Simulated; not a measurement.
Crystal: Hf2Pd2Se2Br2O3.

```
CELL_PARAMETERS angstrom
7.58666 -1.70971 -1.17576
7.58666 1.70971 -1.17576
-2.02446 0.00000 13.05155
ATOMIC_POSITIONS crystal
Hf 0.94514 0.94514 0.06144
Hf 0.60628 0.60628 0.28309
Pd 0.17920 0.17920 0.50964
Pd 0.32286 0.32286 0.74307
Se 0.92232 0.92232 0.84566
Se 0.78991 0.78991 0.58800
Br 0.58645 0.58645 0.04520
Br 0.24604 0.24604 0.28651
O 0.59701 0.59701 0.42127
O 0.38554 0.38554 0.07302
O 0.03094 0.03094 0.22169
```

The cell was built by a generator and needn't be a form met in nature.

- Program: an electronic-structure code
- Task: relaxation of cell and atoms
- Functional: PBE
- Dispersion: D3(BJ)
- Potentials or basis: built-in PAW
- Cutoff: 420 eV (not typed: the program's choice for these potentials)
- k mesh: 6 × 6 × 2
- Occupations: fermi-dirac, width 0.05 eV
- Spin: no spin polarisation

At the start: volume 30.04 Å³/atom.

Problem. How do energy, volume and symmetry change on relaxing?

Solution. It ends after 27 steps and the volume is 20.12 Å³/atom (-33.0 %); space group Cm (No. 8, to 0.05 Å).

The path:
```csv
step,energy change (eV),largest force (eV/Å),volume (Å³)
1,0.0000,0.1300,330.44
2,-0.0655,0.2357,314.51
3,-0.1404,0.4491,296.58
4,-0.2384,0.3952,280.00
5,-0.3380,0.2935,264.76
6,-0.3924,0.3222,249.81
7,-0.4085,0.2347,249.98
8,-0.4234,0.3248,245.94
9,-0.4341,0.2949,240.33
10,-0.4655,0.0903,237.38
11,-0.4878,0.2315,232.98
12,-0.5163,0.2475,226.73
13,-0.5392,0.2077,220.55
14,-0.5528,0.1102,223.57
15,-0.5607,0.1614,222.54
16,-0.5624,0.0584,223.32
17,-0.5635,0.0450,223.05
18,-0.5640,0.0252,222.91
19,-0.5641,0.0208,222.91
20,-0.5642,0.0180,222.85
21,-0.5643,0.0116,222.81
22,-0.5644,0.0032,222.77
23,-0.5386,0.0092,222.77
24,-0.5411,0.0148,221.26
25,-0.5412,0.0151,221.25
26,-0.5412,0.0061,221.29
27,-0.5395,0.0064,221.29
```

Final structure:
```
Hf Pd Se Br O
1.0
     6.08866   -1.69670   -0.10814
     6.08866    1.69670   -0.10814
    -0.15050    0.00000   10.71299
Hf Pd Se Br O
2 2 2 2 3
Direct
  0.96909 0.96909 0.03708
  0.59115 0.59115 0.30969
  0.11616 0.11616 0.55668
  0.34630 0.34630 0.74469
  0.98522 0.98522 0.78096
  0.75758 0.75758 0.59315
  0.64751 0.64751 0.01521
  0.26555 0.26555 0.29942
  0.52420 0.52420 0.46584
  0.38951 0.38951 0.04753
  0.01942 0.01942 0.22833
```

Caveat: the volume moved by over 15 %; the plane-wave basis is chosen anew once the cell has moved, so the energies of steps on either side of that aren't comparable.
